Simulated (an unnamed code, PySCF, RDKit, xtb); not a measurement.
# Isomers of C5H11Ga, a sample narrowed down, part 2 of 3

A sample of isomers of C5H11Ga is drawn. Aim: find which of them has the lowest free energy at 298.15 K, then its properties. The sample is small against all isomers, and the most stable one of this formula need not be in it.

xtb, the unnamed code and PySCF; isolated molecules. The steps go on from the part before.

### Step 6. After refinement

```csv
label,spin,r2SCAN-D4/def2-SVP (kcal/mol),"r2SCAN-D4/def2-SVP, relaxed (kcal/mol)",time
c934d,singlet,0.0,0.0,32 s
c643b,singlet,2.8,1.8,52 s
c380c,singlet,5.2,3.9,54 s
c658c,singlet,16.1,16.1,30 s
```

c934d: Bond lengths: C1–C2 1.532 Å, C2–C3 1.543 Å, C3–C4 1.526 Å, C2–C5 1.540 Å, C5–Ga6 2.046 Å, C1–H7 1.102 Å, C1–H8 1.103 Å, C1–H9 1.104 Å, C2–H10 1.108 Å, C3–H11 1.110 Å, C3–H12 1.105 Å, C4–H13 1.101 Å, C4–H14 1.102 Å, C4–H15 1.103 Å, C5–H16 1.110 Å, C5–H17 1.111 Å. Some angles: C1–C2–C3 111.8°, C1–C2–C5 112.4°, C3–C2–C5 112.0°, C2–C3–C4 115.7°, C2–C5–Ga6 115.3°, C1–C2–H10 106.8°, C3–C2–H10 105.8°, C5–C2–H10 107.6°, C2–C1–H7 110.7°, C2–C1–H8 111.3°.

c643b: Bond lengths: C2–C3 1.358 Å, C3–C4 1.505 Å, C3–C5 1.503 Å, C1–Ga6 1.972 Å, C2–Ga6 1.946 Å, C1–H7 1.103 Å, C1–H8 1.100 Å, C1–H9 1.103 Å, Ga6–H10 1.574 Å, C2–H11 1.101 Å, C4–H12 1.105 Å, C4–H13 1.099 Å, C4–H14 1.105 Å, C5–H15 1.104 Å, C5–H16 1.105 Å, C5–H17 1.097 Å. Some angles: C2–C3–C4 122.1°, C2–C3–C5 123.9°, C4–C3–C5 114.0°, C3–C2–Ga6 129.4°, C1–Ga6–C2 125.3°, C3–C2–H11 114.9°, Ga6–C2–H11 115.7°, C3–C4–H12 110.7°, C3–C4–H13 112.2°, C3–C4–H14 110.7°.

c380c: Bond lengths: C1–C2 1.347 Å, C2–C3 1.504 Å, C2–C4 1.494 Å, C4–Ga6 1.990 Å, C5–Ga6 1.963 Å, C1–H7 1.094 Å, C1–H8 1.095 Å, C3–H9 1.099 Å, C3–H10 1.106 Å, C3–H11 1.104 Å, C4–H12 1.105 Å, C4–H13 1.106 Å, Ga6–H14 1.574 Å, C5–H15 1.104 Å, C5–H16 1.101 Å, C5–H17 1.102 Å. Some angles: C1–C2–C3 121.5°, C1–C2–C4 123.1°, C3–C2–C4 115.4°, C2–C4–Ga6 112.5°, C4–Ga6–C5 120.7°, C2–C1–H7 121.3°, C2–C1–H8 121.4°, C2–C3–H9 112.2°, C2–C3–H10 110.8°, C2–C3–H11 110.7°.

c658c: Some bond lengths: C1–C2 1.522 Å, C2–C3 1.519 Å, C3–C4 1.500 Å, C3–C5 1.523 Å, C4–C5 1.514 Å, C5–Ga6 1.959 Å, C1–H7 1.101 Å, C1–H8 1.101 Å, C1–H9 1.114 Å, C2–H10 1.105 Å, C2–H11 1.106 Å, C3–H12 1.098 Å, C4–H13 1.095 Å, C4–H14 1.098 Å, C5–H15 1.099 Å, Ga6–H16 1.569 Å. Some angles: C1–C2–C3 115.4°, C2–C3–C4 122.6°, C2–C3–C5 122.8°, C4–C3–C5 60.1°, C3–C4–C5 60.7°, C3–C5–C4 59.2°, C3–C5–Ga6 121.8°, C4–C5–Ga6 121.5°, C1–C2–H10 108.8°, C1–C2–H11 108.8°.

### Step 7. Vibrations and thermal terms

The lowest few in one piece go on as finalists (c658c drops out). In this search the thermal terms come from GFN2-xTB at its own nearest minimum. The first, c934d:

The input, start.xyz:

```xyz
17
c934d
C     -0.237921     1.415721     0.114277
C      0.055794    -0.072408     0.327375
C      1.016854    -0.304104     1.512634
C      2.448132     0.183790     1.308244
C      0.547468    -0.763452    -0.957474
Ga     1.118442    -2.715824    -0.736621
H     -0.998620     1.554695    -0.670457
H      0.665249     1.959018    -0.210418
H     -0.609781     1.896641     1.035874
H     -0.901289    -0.549643     0.618322
H      1.037798    -1.389915     1.743619
H      0.594631     0.175311     2.414740
H      3.058428     0.002601     2.206766
H      2.485262     1.264727     1.098371
H      2.944860    -0.329855     0.468208
H     -0.238390    -0.713311    -1.739095
H      1.410432    -0.209808    -1.385244
```

Run with:

```console
$ xtb start.xyz --gfn 2 --ohess tight
```

What it wrote (excerpt; [...] marks lines left out):

```text
[...]
         ::                     SUMMARY                     ::
         :::::::::::::::::::::::::::::::::::::::::::::::::::::
         :: total energy             -17.489893552876 Eh    ::
         :: gradient norm              0.000130308185 Eh/a0 ::
         :: HOMO-LUMO gap              3.694350363306 eV    ::
         ::.................................................::
         :: SCC energy               -17.723730764908 Eh    ::
         :: -> isotropic ES            0.013281788652 Eh    ::
         :: -> anisotropic ES          0.006935649420 Eh    ::
         :: -> anisotropic XC          0.008630940064 Eh    ::
         :: -> dispersion             -0.012179269210 Eh    ::
         :: repulsion energy           0.233837212032 Eh    ::
         :: add. restraining           0.000000000000 Eh    ::
         :: total charge               0.000000000000 e     ::
         :::::::::::::::::::::::::::::::::::::::::::::::::::::
[...]
          | TOTAL ENERGY              -17.489893552877 Eh   |
          | TOTAL ENTHALPY            -17.334978352169 Eh   |
          | TOTAL FREE ENERGY         -17.378306506061 Eh   |
          | GRADIENT NORM               0.000130268710 Eh/α |
[...]
```

### Step 8. Thermal terms of the finalists

As xtb prints them, at 298.15 K, with its own treatment of low modes:

```csv
label,SMILES,spin,lowest mode (cm⁻¹),zero-point (kcal/mol),G − E (kcal/mol)
c934d,[CH3][CH2][CH]([CH3])[CH2][Ga] ‡,singlet,68,91.3,70.0
c643b,[CH3][GaH][CH]=C(C)C,singlet,16,84.4,61.7
c380c,C=C(C)[CH2][GaH][CH3],singlet,48,83.8,61.3
```

‡ marks the bonded skeleton alone, with all bonds drawn single: no Lewis structure was assigned that passes a check against the bond lengths.

### Step 9. Energies at the top level


c934d, CCSD(T)/def2-SVP:

The input, input.yaml:

```yaml
crystal:
  periodic: [false, false, false]
  atoms:
    - {symbol: C, position_ang: [-0.237921, 1.415721, 0.114277]}
    - {symbol: C, position_ang: [0.055794, -0.072408, 0.327375]}
    - {symbol: C, position_ang: [1.016854, -0.304104, 1.512634]}
    - {symbol: C, position_ang: [2.448132, 0.183790, 1.308244]}
    - {symbol: C, position_ang: [0.547468, -0.763452, -0.957474]}
    - {symbol: Ga, position_ang: [1.118442, -2.715824, -0.736621]}
    - {symbol: H, position_ang: [-0.998620, 1.554695, -0.670457]}
    - {symbol: H, position_ang: [0.665249, 1.959018, -0.210418]}
    - {symbol: H, position_ang: [-0.609781, 1.896641, 1.035874]}
    - {symbol: H, position_ang: [-0.901289, -0.549643, 0.618322]}
    - {symbol: H, position_ang: [1.037798, -1.389915, 1.743619]}
    - {symbol: H, position_ang: [0.594631, 0.175311, 2.414740]}
    - {symbol: H, position_ang: [3.058428, 0.002601, 2.206766]}
    - {symbol: H, position_ang: [2.485262, 1.264727, 1.098371]}
    - {symbol: H, position_ang: [2.944860, -0.329855, 0.468208]}
    - {symbol: H, position_ang: [-0.238390, -0.713311, -1.739095]}
    - {symbol: H, position_ang: [1.410432, -0.209808, -1.385244]}
basis:
  gaussian:
    orbitals: def2-SVP
correlation:
  method: ccsd_t
  frozen_orbitals: {Ga: 9, C: 1, H: 0}
```

Run with:

```console
$ dft run input.yaml --threads 4 --pin off --max-ram 7830MiB --events-out events.jsonl --progress --plain --runs-dir runs
```

What it wrote (excerpt; [...] marks lines left out):

```text
Warning: RAYON_NUM_THREADS=4 ignored (pool sized by the plan → 4); use --threads N
Functional definition: HF
  name "HF"
[...]
1625 factors; integrals over basis functions are off by at most 1.3e-3 eV
[...]
mean field -57649.60275226 eV, -2118.5838248412 hartree, gradient 4.6e-6 eV, S^2 0.000000; 0 other end points of the search recorded, 0 dependent functions left out
14 core orbitals not correlated: weight in the atoms' cores, before any rotation towards them, 1.000 or more for the frozen orbitals, at most 0.000 for the correlated occupied ones
reference -57649.60275226 eV, -2118.5838248412 hartree; 22, 22 occupied and 121, 121 virtual orbitals, 1625 factors
second order -25.07235482 eV of doubles, -0.00000000 eV of singles
cycle   1  -25.91773263 eV  change   -8.5e-1 eV  update   1.2e-1
[...]
cycle   9  -26.84112491 eV  change   -1.4e-5 eV  update   3.9e-5
perturbative correction -0.87885361 eV, -0.0322972745 hartree
Total energy: -57677.32273078 eV, -2119.6025152625 hartree
```

Run time: 46 s. Hardware: 4 threads of Arm Neoverse V1, shared host; peak memory 1.6 GiB.

### Step 10. c934d at MP2/def2-TZVPP

input.yaml: that of step 9 with these lines changed.

```diff
@@ -1 +1,4 @@
+basis:
+  gaussian:
+    orbitals: def2-TZVPP
 crystal:
@@ -20,7 +23,4 @@
     - {symbol: H, position_ang: [1.410432, -0.209808, -1.385244]}
-basis:
-  gaussian:
-    orbitals: def2-SVP
 correlation:
-  method: ccsd_t
+  method: mp2
   frozen_orbitals: {Ga: 9, C: 1, H: 0}
```

Run with:

```console
$ dft run input.yaml --threads 4 --pin off --max-ram 7830MiB --events-out events.jsonl --progress --plain --runs-dir runs
```

What it wrote (excerpt; [...] marks lines left out):

```text
Warning: RAYON_NUM_THREADS=4 ignored (pool sized by the plan → 4); use --threads N
[... 2 set-up lines as earlier in the session ...]
[...]
2099 factors; integrals over basis functions are off by at most 1.0e-3 eV
[...]
mean field -57662.06060876 eV, -2119.0416426236 hartree, gradient 4.8e-6 eV, S^2 0.000000; 0 other end points of the search recorded, 0 dependent functions left out
14 core orbitals not correlated: weight in the atoms' cores, before any rotation towards them, 1.000 or more for the frozen orbitals, at most 0.000 for the correlated occupied ones
reference -57662.06060876 eV, -2119.0416426236 hartree; 22, 22 occupied and 321, 321 virtual orbitals, 2099 factors
second order -29.64257278 eV of doubles, -0.00000000 eV of singles
Total energy: -57691.70318154 eV, -2120.1309870808 hartree
```

It took 12 s on 4 threads of Arm Neoverse V1, shared host; peak memory 1.4 GiB.

### Step 11. c643b at CCSD(T)/def2-SVP

The input, input.yaml:

```yaml
crystal:
  periodic: [false, false, false]
  atoms:
    - symbol: C
      position_ang: [1.727138, 2.640031, 0.483817]
    - symbol: C
      position_ang: [0.890053, -0.633462, -0.351731]
    - symbol: C
      position_ang: [0.823936, -1.226057, 0.867885]
    - symbol: C
      position_ang: [0.483290, -2.682585, 1.031497]
    - symbol: C
      position_ang: [1.077724, -0.509237, 2.164006]
    - symbol: Ga
      position_ang: [1.304200, 1.212606, -0.808940]
    - symbol: H
      position_ang: [2.616174, 2.379510, 1.083354]
    - symbol: H
      position_ang: [1.923190, 3.598788, -0.019182]
    - symbol: H
      position_ang: [0.897041, 2.788979, 1.195128]
    - symbol: H
      position_ang: [1.291853, 1.554183, -2.345169]
    - symbol: H
      position_ang: [0.676222, -1.299075, -1.202504]
    - symbol: H
      position_ang: [1.295952, -3.216950, 1.555219]
    - symbol: H
      position_ang: [0.304111, -3.177831, 0.066917]
    - symbol: H
      position_ang: [-0.415945, -2.804372, 1.661376]
    - symbol: H
      position_ang: [1.905145, -0.988877, 2.716380]
    - symbol: H
      position_ang: [0.193781, -0.576573, 2.822873]
    - symbol: H
      position_ang: [1.324015, 0.550295, 2.021067]
basis:
  gaussian:
    orbitals: def2-SVP
correlation:
  method: ccsd_t
  frozen_orbitals: {Ga: 9, C: 1, H: 0}
```

Run with:

```console
$ dft run input.yaml --threads 4 --pin off --max-ram 7830MiB --events-out events.jsonl --progress --plain --runs-dir runs
```

What it wrote (excerpt; [...] marks lines left out):

```text
Warning: RAYON_NUM_THREADS=4 ignored (pool sized by the plan → 4); use --threads N
[... 2 set-up lines as earlier in the session ...]
[...]
1627 factors; integrals over basis functions are off by at most 1.3e-3 eV
[...]
mean field -57649.48780622 eV, -2118.5796006523 hartree, gradient 1.5e-6 eV, S^2 0.000000; 0 other end points of the search recorded, 0 dependent functions left out
14 core orbitals not correlated: weight in the atoms' cores, before any rotation towards them, 1.000 or more for the frozen orbitals, at most 0.000 for the correlated occupied ones
reference -57649.48780622 eV, -2118.5796006523 hartree; 22, 22 occupied and 121, 121 virtual orbitals, 1627 factors
second order -25.05047715 eV of doubles, -0.00000000 eV of singles
cycle   1  -25.73612610 eV  change   -6.9e-1 eV  update   1.2e-1
[...]
cycle   9  -26.67001844 eV  change   -7.7e-6 eV  update   2.6e-5
perturbative correction -0.91904129 eV, -0.0337741446 hartree
Total energy: -57677.07686596 eV, -2119.5934798970 hartree
```

Run time: 45 s. Hardware: 4 threads of Arm Neoverse V1, shared host; peak memory 1.6 GiB.

### Step 12. Free energies and the winner

Energies in kcal/mol from c643b; G adds the thermal terms to the CCSD(T)/def2-SVP + MP2/def2-TZVPP - MP2/def2-SVP energy. The columns left of the relaxed level are at the tight-binding geometries.

```csv
label,SMILES,spin,GFN2-xTB,HF/STO-3G,r2SCAN-D4/def2-SVP,"r2SCAN-D4/def2-SVP, relaxed",HF/def2-SVP,MP2/def2-SVP,CCSD(T)/def2-SVP + MP2/def2-TZVPP - MP2/def2-SVP,G,share at equilibrium,T1
c643b,[CH3][GaH][CH]=C(C)C,singlet,0.0,0.0,0.0,0.0,0.0,0.0,0.0,0.0,90.3 %,0.010
c380c,C=C(C)[CH2][GaH][CH3],singlet,0.7,9.3,2.5,2.1,3.1,2.2,1.7,1.3,9.7 %,0.010
c934d,[CH3][CH2][CH]([CH3])[CH2][Ga] ‡,singlet,-28.8,5.2,-2.8,-1.8,-2.7,-3.2,-1.7,6.6,< 0.1 %,0.009
```

‡ marks the bonded skeleton alone, with all bonds drawn single: no Lewis structure was assigned that passes a check against the bond lengths.

Lowest found: c643b, `[CH3][GaH][CH]=C(C)C`, a singlet. Bond lengths: C2–C3 1.358 Å, C3–C4 1.505 Å, C3–C5 1.503 Å, C1–Ga6 1.972 Å, C2–Ga6 1.946 Å, C1–H7 1.103 Å, C1–H8 1.100 Å, C1–H9 1.103 Å, Ga6–H10 1.574 Å, C2–H11 1.101 Å, C4–H12 1.105 Å, C4–H13 1.099 Å, C4–H14 1.105 Å, C5–H15 1.104 Å, C5–H16 1.105 Å, C5–H17 1.097 Å. Some angles: C2–C3–C4 122.1°, C2–C3–C5 123.9°, C4–C3–C5 114.0°, C3–C2–Ga6 129.4°, C1–Ga6–C2 125.3°, C3–C2–H11 114.9°, Ga6–C2–H11 115.7°, C3–C4–H12 110.7°, C3–C4–H13 112.2°, C3–C4–H14 110.7°.

```xyz
17

C     1.7271    2.6400    0.4838
C     0.8901   -0.6335   -0.3517
C     0.8239   -1.2261    0.8679
C     0.4833   -2.6826    1.0315
C     1.0777   -0.5092    2.1640
Ga    1.3042    1.2126   -0.8089
H     2.6162    2.3795    1.0834
H     1.9232    3.5988   -0.0192
H     0.8970    2.7890    1.1951
H     1.2919    1.5542   -2.3452
H     0.6762   -1.2991   -1.2025
H     1.2960   -3.2170    1.5552
H     0.3041   -3.1778    0.0669
H    -0.4159   -2.8044    1.6614
H     1.9051   -0.9889    2.7164
H     0.1938   -0.5766    2.8229
H     1.3240    0.5503    2.0211
```

### Step 13. Density, orbitals and dipole (PBE0/def2-SVPD)

input.yaml: that of step 11 with these lines changed.

```diff
@@ -38,6 +38,4 @@
 basis:
-  gaussian:
-    orbitals: def2-SVP
-correlation:
-  method: ccsd_t
-  frozen_orbitals: {Ga: 9, C: 1, H: 0}
+  gaussian: {orbitals: def2-SVPD}
+hamiltonian: {xc: {name: PBE0}}
+output: {forces: true, orbitals: {seedname: orbitals}}
```

Run with:

```console
$ dft run input.yaml --threads 4 --pin off --max-ram 7830MiB --events-out events.jsonl --progress --plain --runs-dir runs
```

What it wrote (excerpt; [...] marks lines left out):

```text
Warning: RAYON_NUM_THREADS=4 ignored (pool sized by the plan → 4); use --threads N
Functional definition: PBE0
  name "PBE0"
[...]
1999 factors; their error is unknown
[...]
mean field -57718.27371704 eV, -2121.1074362500 hartree, gradient 2.7e-5 eV, S^2 0.000000; 0 other end points of the search recorded, 0 dependent functions left out
[...]
reference -57718.27376535 eV, -2121.1074380256 hartree; 36, 36 occupied and 190, 190 virtual orbitals, 1999 factors
[...]
Atom 12 at     0.304111    -3.177831     0.066917 Å, force     0.014857     0.044438     0.069047 eV/Å
Atom 13 at    -0.415945    -2.804372     1.661376 Å, force     0.050017     0.018634    -0.045095 eV/Å
Atom 14 at     1.905145    -0.988877     2.716380 Å, force    -0.044240     0.032526    -0.042394 eV/Å
Atom 15 at     0.193781    -0.576573     2.822873 Å, force     0.051482     0.010544    -0.048352 eV/Å
Atom 16 at     1.324015     0.550295     2.021067 Å, force    -0.020462    -0.088678     0.006932 eV/Å
Dipole moment:    -0.020965    -0.165083     0.307893 e Å
```

Wall time 7.5 s (4 threads of Arm Neoverse V1, shared host); peak memory 0.83 GiB.

### Step 14. Electronic excitations (TD-PBE0/def2-SVPD)

An in-house driver calls PySCF's response routines at TD-PBE0/def2-SVPD; it has no typed input.

What it wrote:

```text
coarse grid: 60512 points
cycle   1  E = -2121.0229280275  dE = -2.780e-01  |g| = 6.543e-01  |ddm| = 6.963e+00
cycle   2  E = -2120.9829912689  dE =  3.994e-02  |g| = 8.126e-01  |ddm| = 2.534e+00
cycle   3  E = -2121.1069903244  dE = -1.240e-01  |g| = 4.843e-02  |ddm| = 1.616e+00
cycle   4  E = -2121.1073627782  dE = -3.725e-04  |g| = 2.638e-02  |ddm| = 1.352e-01
cycle   5  E = -2121.1075219290  dE = -1.592e-04  |g| = 9.402e-03  |ddm| = 6.266e-02
cycle   6  E = -2121.1075446945  dE = -2.277e-05  |g| = 2.326e-03  |ddm| = 1.621e-02
cycle   7  E = -2121.1075460431  dE = -1.349e-06  |g| = 3.959e-04  |ddm| = 4.731e-03
final grid: 128424 points
cycle   8  E = -2121.1075338187  dE = -1.080e-07  |g| = 5.040e-04  |ddm| = 1.309e-02
cycle   9  E = -2121.1075337601  dE =  5.860e-08  |g| = 6.812e-04  |ddm| = 2.102e-03
cycle  10  E = -2121.1075338910  dE = -1.309e-07  |g| = 4.291e-05  |ddm| = 1.115e-03
cycle  11  E = -2121.1075338914  dE = -4.070e-10  |g| = 1.866e-05  |ddm| = 1.032e-04
converged SCF energy = -2121.1075338914

Static polarisability (au): isotropic 94.896, principal 67.165 95.322 122.200

Singlet excitations
state   eV       nm        f      main configurations
  1   4.8789    254.1   0.00042   H-1->L 0.95
  2   5.0619    244.9   0.00253   H-2->L 0.95
  3   5.1343    241.5   0.25340   H->L 0.97
  4   6.4180    193.2   0.00846   H->L+1 0.96
  5   6.9212    179.1   0.09048   H-1->L+1 0.95
  6   7.0590    175.6   0.00401   H-1->L+2 0.82
  7   7.1168    174.2   0.00589   H-2->L+1 0.96
  8   7.2232    171.6   0.00455   H->L+3 0.93

Triplet excitations (Tamm-Dancoff, eV): 3.5999 4.5154 4.7150
```

The roots found:

```csv
excited state,energy (eV),strength
1,4.879,0.0004
2,5.062,0.0025
3,5.134,0.2534
4,6.418,0.0085
5,6.921,0.0905
6,7.059,0.0040
7,7.117,0.0059
8,7.223,0.0046
```

(Part 2 of 3 ends here.)
